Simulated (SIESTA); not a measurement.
The system is CmAs.

```xyz
2
Lattice="0.0000 2.9505 2.9505 2.9505 0.0000 2.9505 2.9505 2.9505 0.0000" Properties=species:S:1:pos:R:3 pbc="T T T"
Cm    2.9505    2.9505    2.9505
As    0.0000    0.0000    0.0000
```

Base run:

* Program: SIESTA 5.4.2
* Functional: PBE
* Potentials or basis: PseudoDojo 0.4 standard with unnamed-code NC actinides (PBE files)
* Basis: SZ (energy shift 0.003 Ry; radii capped at 9.5 bohr)
* Grid cutoff: 800 Ry
* Energy shift: 0.003 Ry
* k mesh: 8 × 8 × 8
* Occupations: fermi-dirac, width 0.05 eV
* Spin: collinear spin, ferromagnetic start
* Starting moments: [7.0, 0.0] μB

Its results: band gap on the k mesh none (metal or under the smearing width); pressure 7.7 GPa; net moment 6.98 μB per cell; site moments Cm +7.12; As -0.14 μB.

After a change of settings the same cell gave: band gap on the k mesh none (metal or under the smearing width); pressure 1.5 GPa; net moment 6.97 μB per cell; site moments Cm +7.18; As -0.21 μB. Which change was it?
A. basis from SZ (energy shift 0.003 Ry; radii capped at 9.5 bohr) to DZ (energy shift 0.003 Ry; two zetas on semicore shells)
B. basis from SZ (energy shift 0.003 Ry; radii capped at 9.5 bohr) to TZP (energy shift 0.003 Ry; two zetas on semicore shells)
C. basis from SZ (energy shift 0.003 Ry; radii capped at 9.5 bohr) to TZDP (energy shift 0.003 Ry; two zetas on semicore shells)
D. basis from SZ (energy shift 0.003 Ry; radii capped at 9.5 bohr) to DZP (energy shift 0.003 Ry; two zetas on semicore shells)

A.

Caveats: the basis has no polarisation orbitals; the magnetic or orbital state may not be the lowest; short orbitals over semicore shells can move pressures by several GPa; spin-orbit coupling is left out, which moves the levels of the heavy elements; the basis of atomic orbitals isn't converged, which shifts pressures, moduli and gaps.

Cost: 6 timed runs behind this (PBE single point; inputs of 2 atoms) took 61 s to 6.9 min of wall time each (median 2.8 min), on one thread of Arm Neoverse V2. Launch command of the longest: `siesta < CmAs.fdf > CmAs.out 2>&1`. The hosts were shared with other jobs, which can slow a run.
